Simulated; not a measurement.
# SnBr2: the cost of one run

Method: DFT PBE+D3(BJ), scalar-relativistic, plane waves, PAW.

## 1. Starting point

It takes space group Cmmm (No. 65, orthorhombic). The conventional cell has a = 4.970 Å, b = 7.560 Å, c = 4.970 Å, α = 90.00°, β = 90.00°, γ = 90.00°. Sn (site symmetry mmm) is surrounded by 4 Br at 2.49 Å. Around Br (site symmetry mmm) lie 2 Sn at 2.49 Å.

As a file:

```cif
data_structure
_symmetry_space_group_name_H-M 'Cmmm'
_symmetry_Int_Tables_number 65
_cell_length_a 4.9701
_cell_length_b 7.5600
_cell_length_c 4.9701
_cell_angle_alpha 90.000
_cell_angle_beta 90.000
_cell_angle_gamma 90.000
_cell_volume 186.75
loop_
_atom_site_label
_atom_site_type_symbol
_atom_site_symmetry_multiplicity
_atom_site_Wyckoff_symbol
_atom_site_fract_x
_atom_site_fract_y
_atom_site_fract_z
_atom_site_occupancy
Sn1 Sn 2 a 0.00000 0.00000 0.00000 1
Br1 Br 2 d 0.00000 0.00000 0.50000 1
Br2 Br 2 b 0.50000 0.00000 0.00000 1
```

The cell is invented: sheets of the CuI2 type stacked, one a cell (Cmmm, No. 65). The dimensions are guesses.

## 2. A first look at the guess

input.yaml reads:

```yaml
crystal:
  lattice:
    - [2.48505435, -3.78, 0.0]
    - [2.48505435, 3.78, 0.0]
    - [0.0, 0.0, 4.97010869]
  atoms:
    - { symbol: Sn, position: [0.0, 0.0, 0.0] }
    - { symbol: Br, position: [0.0, 0.0, 0.5] }
    - { symbol: Br, position: [0.5, 0.5, 0.0] }
basis:
  ecutwfc: 420
kpoints:
  mp_grid: { grid: [4, 4, 4] }
hamiltonian:
  xc: pbe
  dispersion: d3bj
scf:
  occupations: { method: gaussian, width: 0.1 }
  lower_state_search: "off"
output:
  forces: true
  stress: true
  eigenvalues: true
```

On the command line:

```console
> dft run input.yaml --threads 1 --pin off --max-ram 2048MiB --backend cpu --events-out ev --progress --plain --runs-dir out
```

**Question.** How long does this run take on 1 thread of Arm Neoverse V2, shared host, and how much memory does it need?

About 2.5 s, with a peak of 0.34 GiB.
